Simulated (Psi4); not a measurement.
# BrCl (bromine chloride) at PBE0/def2-TZVPD (sweep point 5), part 2 of 2

Psi4 1.11.

## (3) The doublet cation, same level

job.in

```
memory 1600 MB

molecule geom {
  1 2
  Cl     0.00000000     0.00000000     0.00000000
  Br     0.00000000     0.00000000     4.03657783
  units bohr
  symmetry c1
}

set {
  basis def2-TZVPD
  reference uks
  puream true
  scf_type pk
  dft_radial_points 75
  dft_spherical_points 302
  maxiter 150
}

energy("pbe0")
```

Launch:

```bash
$ psi4 job.in job.out -n 1
```

job.out:

```text
Psi4 1.11 release

   => Loading Basis Set <=

    Name: DEF2-TZVPD
    Role: ORBITAL
    Keyword: BASIS

         ---------------------------------------------------------
                                   SCF
                              UKS Reference
                        1 Threads,   1525 MiB Core
         ---------------------------------------------------------

  ==> Geometry <==

    Molecular point group: c1
    Full point group: C_inf_v

    Geometry (in Bohr), charge = 1, multiplicity = 2:

       Center              X                  Y                   Z               Mass
    ------------   -----------------  -----------------  -----------------  -----------------
         CL           0.000000000000     0.000000000000    -2.797154018356    34.968852682000
         BR           0.000000000000     0.000000000000     1.239423811644    78.918337600000

  Running in c1 symmetry.

  Rotational constants: A = ************  B =      0.15247  C =      0.15247 [cm^-1]
  Rotational constants: A = ************  B =   4570.92230  C =   4570.92230 [MHz]
  Nuclear repulsion =  147.402087872042841

  Charge       = 1
  Multiplicity = 2
  Electrons    = 51
  Nalpha       = 26
  Nbeta        = 25

  ==> Algorithm <==

  SCF Algorithm Type is PK.
  DIIS enabled.
  MOM disabled.
  Fractional occupation disabled.
  Guess Type is SAD.
  Energy threshold   = 1.00e-06
  Density threshold  = 1.00e-06
  Integral threshold = 1.00e-12

  ==> Primary Basis <==

  Basis Set: DEF2-TZVPD
    Blend: DEF2-TZVPD
    Number of shells: 35
    Number of basis functions: 103
    Number of Cartesian functions: 117
    Spherical Harmonics?: true
    Max angular momentum: 3

  ==> DFT Potential <==

   => LibXC <=

    Version 7.1.2

   => Composite Functional: PBE0 <=

    PBE0 Hyb-GGA Exchange-Correlation Functional

    Deriv               =              1
    GGA                 =           TRUE
    Meta                =          FALSE

    Exchange Hybrid     =           TRUE
    MP2 Hybrid          =          FALSE

   => Exchange Functionals <=

    0.7500   Perdew, Burke & Ernzerhof

   => Exact (HF) Exchange <=

    0.2500               HF

   => Correlation Functionals <=

    1.0000   Perdew, Burke & Ernzerhof

   => LibXC Density Thresholds  <==

    XC_HYB_GGA_XC_PBEH:  1.00E-15

   => Molecular Quadrature <=

    Radial Scheme          =       TREUTLER
    Pruning Scheme         =           NONE
    Nuclear Scheme         =       TREUTLER

    Blocking Scheme        =         OCTREE
    BS radius alpha        =              1
    Pruning alpha          =              1
    Radial Points          =             75
    Spherical Points       =            302
    Total Points           =          44268
    Total Blocks           =            429
    Max Points             =            255
    Max Functions          =             98
    Weights Tolerance      =       1.00E-15

  ==> Integral Setup <==

  Using in-core PK algorithm.
   Calculation information:
      Number of atoms:                   2
      Number of AO shells:              35
      Number of primitives:             72
      Number of atomic orbitals:       117
      Number of basis functions:       103

      Integral cutoff                 1.00e-12
      Number of threads:                 1

  Performing in-core PK
  Using 28692092 doubles for integral storage.
  We computed 183633 shell quartets total.
  Whereas there are 198765 unique shell quartets.

  ==> DiskJK: Disk-Based J/K Matrices <==

    J tasked:                  Yes
    K tasked:                  Yes
    wK tasked:                  No
    Memory [MiB]:             1036
    Schwarz Cutoff:          1E-12

  Cached 100.0% of DFT collocation blocks in 0.105 [GiB].

  Minimum eigenvalue in the overlap matrix is 1.8555571848E-03.
  Reciprocal condition number of the overlap matrix is 4.0365587502E-04.
    Using symmetric orthogonalization.

  ==> Pre-Iterations <==

  SCF Guess: Superposition of Atomic Densities via on-the-fly atomic UHF (no occupation information).

   -------------------------
    Irrep   Nso     Nmo
   -------------------------
     A        103     103
   -------------------------
    Total     103     103
   -------------------------

  ==> Iterations <==

                        Total Energy        Delta E     RMS |[F,P]|

   @UKS iter SAD: -3032.33561982778292   -3.03234e+03   0.00000e+00
   @UKS iter   1: -3033.23834412023552   -9.02724e-01   1.37956e-02 DIIS/ADIIS
   @UKS iter   2: -3033.12993541793458    1.08409e-01   1.30595e-02 DIIS/ADIIS
   @UKS iter   3: -3033.38872791737595   -2.58792e-01   3.96002e-03 DIIS/ADIIS
   @UKS iter   4: -3033.49374361888658   -1.05016e-01   6.39650e-04 DIIS/ADIIS
   @UKS iter   5: -3033.49657095948942   -2.82734e-03   5.14791e-05 DIIS
   @UKS iter   6: -3033.49659885093070   -2.78914e-05   5.09276e-05 DIIS
   @UKS iter   7: -3033.49661615700234   -1.73061e-05   3.01301e-05 DIIS
   @UKS iter   8: -3033.49662542674150   -9.26974e-06   7.81705e-06 DIIS
   @UKS iter   9: -3033.49662652396910   -1.09723e-06   1.10951e-06 DIIS
   @UKS iter  10: -3033.49662653821360   -1.42445e-08   4.57536e-07 DIIS
  Energy and wave function converged.

  ==> Post-Iterations <==

   Electrons on quadrature grid:
      Nalpha   =   26.0000013409 ; deviation = 1.341e-06
      Nbeta    =   25.0000013488 ; deviation = 1.349e-06
      Ntotal   =   51.0000026897 ; deviation = 2.690e-06

   @Spin Contamination Metric:   4.315543865E-03
   @S^2 Expected:                7.500000000E-01
   @S^2 Observed:                7.543155439E-01
   @S   Expected:                5.000000000E-01
   @S   Observed:                5.000000000E-01

    Orbital Energies [Eh]
    ---------------------

    Alpha Occupied:

       1A   -483.642847     2A   -102.068488     3A    -63.038581
       4A    -56.812940     5A    -56.812421     6A    -56.806790
       7A     -9.886959     8A     -9.155811     9A     -7.622084
      10A     -7.619565    11A     -7.608399    12A     -6.966820
      13A     -6.963262    14A     -6.947618    15A     -3.055084
      16A     -3.054534    17A     -3.043070    18A     -3.038999
      19A     -3.036245    20A     -1.223049    21A     -1.078562
      22A     -0.755024    23A     -0.713592    24A     -0.685069
      25A     -0.625107    26A     -0.592442

    Alpha Virtual:

      27A     -0.406786    28A     -0.164805    29A     -0.110445
      30A     -0.109225    31A     -0.103386    32A     -0.100393
      33A     -0.099901    34A     -0.092473    35A     -0.090200
      36A     -0.076702    37A     -0.061605    38A     -0.057168
      39A      0.003722    40A      0.006565    41A      0.013358
      42A      0.031023    43A      0.065627    44A      0.078451
      45A      0.086267    46A      0.139206    47A      0.150275
      48A      0.194761    49A      0.196257    50A      0.206896
      51A      0.217997    52A      0.218468    53A      0.259529
      54A      0.316841    55A      0.330947    56A      0.336278
      57A      0.336617    58A      0.391644    59A      0.405562
      60A      0.413187    61A      0.444654    62A      0.596526
      63A      0.913171    64A      1.118640    65A      1.136087
      66A      1.139180    67A      1.165424    68A      1.165778
      69A      1.190745    70A      1.191020    71A      1.195900
      72A      1.198076    73A      1.259837    74A      1.281316
      75A      1.354602    76A      1.379689    77A      1.405106
      78A      1.623256    79A      1.626041    80A      1.632324
      81A      1.667609    82A      1.682732    83A      1.733865
      84A      1.774401    85A      1.774423    86A      1.798391
      87A      1.798514    88A      2.006758    89A      2.028260
      90A      2.116281    91A      2.129323    92A      2.136480
      93A      2.863763    94A      3.799614    95A      3.799906
      96A      3.816092    97A      3.835755    98A      4.091861
      99A      7.136881   100A     10.474968   101A     10.492408
     102A     10.791520   103A     24.641296

    Beta Occupied:

       1A   -483.640947     2A   -102.064949     3A    -63.037554
       4A    -56.812206     5A    -56.808028     6A    -56.806061
       7A     -9.883836     8A     -9.152824     9A     -7.620424
      10A     -7.608051    11A     -7.606509    12A     -6.965582
      13A     -6.954565    14A     -6.946419    15A     -3.051551
      16A     -3.050087    17A     -3.042491    18A     -3.034573
      19A     -3.033372    20A     -1.203315    21A     -1.046225
      22A     -0.744971    23A     -0.678408    24A     -0.655177
      25A     -0.583175

    Beta Virtual:

      26A     -0.498469    27A     -0.396277    28A     -0.160222
      29A     -0.107640    30A     -0.103106    31A     -0.102533
      32A     -0.090664    33A     -0.089767    34A     -0.088987
      35A     -0.075309    36A     -0.073307    37A     -0.056350
      38A     -0.055483    39A      0.014550    40A      0.018527
      41A      0.019257    42A      0.035016    43A      0.068635
      44A      0.087538    45A      0.089236    46A      0.150783
      47A      0.152226    48A      0.212920    49A      0.214078
      50A      0.220172    51A      0.221019    52A      0.221835
      53A      0.264837    54A      0.333374    55A      0.333679
      56A      0.353228    57A      0.353981    58A      0.407401
      59A      0.409197    60A      0.420728    61A      0.450633
      62A      0.605397    63A      0.922874    64A      1.141865
      65A      1.142970    66A      1.149071    67A      1.185791
      68A      1.187153    69A      1.216964    70A      1.218279
      71A      1.222461    72A      1.222755    73A      1.282077
      74A      1.283644    75A      1.384223    76A      1.384677
      77A      1.414037    78A      1.636119    79A      1.639304
      80A      1.640012    81A      1.682460    82A      1.684046
      83A      1.738912    84A      1.797174    85A      1.797287
      86A      1.812797    87A      1.813544    88A      2.031800
      89A      2.032169    90A      2.135219    91A      2.136125
      92A      2.138482    93A      2.869804    94A      3.815250
      95A      3.816210    96A      3.831094    97A      3.837747
      98A      4.099504    99A      7.144693   100A     10.491648
     101A     10.494975   102A     10.794338   103A     24.646615

    Final Occupation by Irrep:
              A
    DOCC [    25 ]
    SOCC [     1 ]
    NA   [    26 ]
    NB   [    25 ]

  @UKS Final Energy: -3033.49662653821360

   => Energetics <=

    Nuclear Repulsion Energy =            147.4020878720428414
    One-Electron Energy =               -4494.2031879522655800
    Two-Electron Energy =                1402.8756183343577959
    DFT Exchange-Correlation Energy =     -89.5711447923488464
    Empirical Dispersion Energy =           0.0000000000000000
    VV10 Nonlocal Energy =                  0.0000000000000000
    Total Energy =                      -3033.4966265382140591

  UHF NO Occupations:
  HONO-2 :   24  A 1.9995120
  HONO-1 :   25  A 1.9988069
  HONO-0 :   26  A 1.0000000
  LUNO+0 :   27  A 0.0011931
  LUNO+1 :   28  A 0.0004880
  LUNO+2 :   29  A 0.0003249
  LUNO+3 :   30  A 0.0000760

Computation Completed

Properties will be evaluated at   0.000000,   0.000000,   0.000000 [a0]

Properties computed using the SCF density matrix

 Multipole Moments:

 ------------------------------------------------------------------------------------
     Multipole            Electronic (a.u.)      Nuclear  (a.u.)        Total (a.u.)
 ------------------------------------------------------------------------------------

 L = 1.  Multiply by 2.5417464519 to convert [e a0] to [Debye]
 Dipole X            :         -0.0000000            0.0000000           -0.0000000
 Dipole Y            :         -0.0000000            0.0000000           -0.0000000
 Dipole Z            :          3.9305485           -4.1717849           -0.2412364
 Magnitude           :                                                    0.2412364

 ------------------------------------------------------------------------------------

	total time  =          4 seconds =       0.07 minutes

    Psi4 run time: 0:00:03.97
```

Wall time 4.8 s (1 thread of Intel Xeon 6975P-C (Granite Rapids), shared host); peak memory 0.55 GiB.

## (4) Outcome

What follows sums up all 2 parts.

Level: PBE0/def2-TZVPD (sweep point 5).

```
                                          quantity           value
                        singlet BrCl: total energy  -3033.89978 Eh
                       singlet BrCl: dipole moment          0.45 D
                         singlet BrCl: HOMO energy        -8.40 eV
                         singlet BrCl: LUMO energy        -3.42 eV
                       singlet BrCl: HOMO–LUMO gap         4.98 eV
                      doublet cation: total energy  -3033.49663 Eh
doublet cation: HOMO energy (highest over α and β)       -15.87 eV
 doublet cation: LUMO energy (lowest over α and β)       -13.56 eV
                              doublet cation: ⟨S²⟩           0.754
vertical ionisation energy (to the doublet cation)       10.970 eV
```

What this shows: Removing an electron at fixed nuclei costs 10.97 eV (253 kcal/mol). The negative HOMO energy of the first species, 8.40 eV, lies 2.57 eV below that difference.
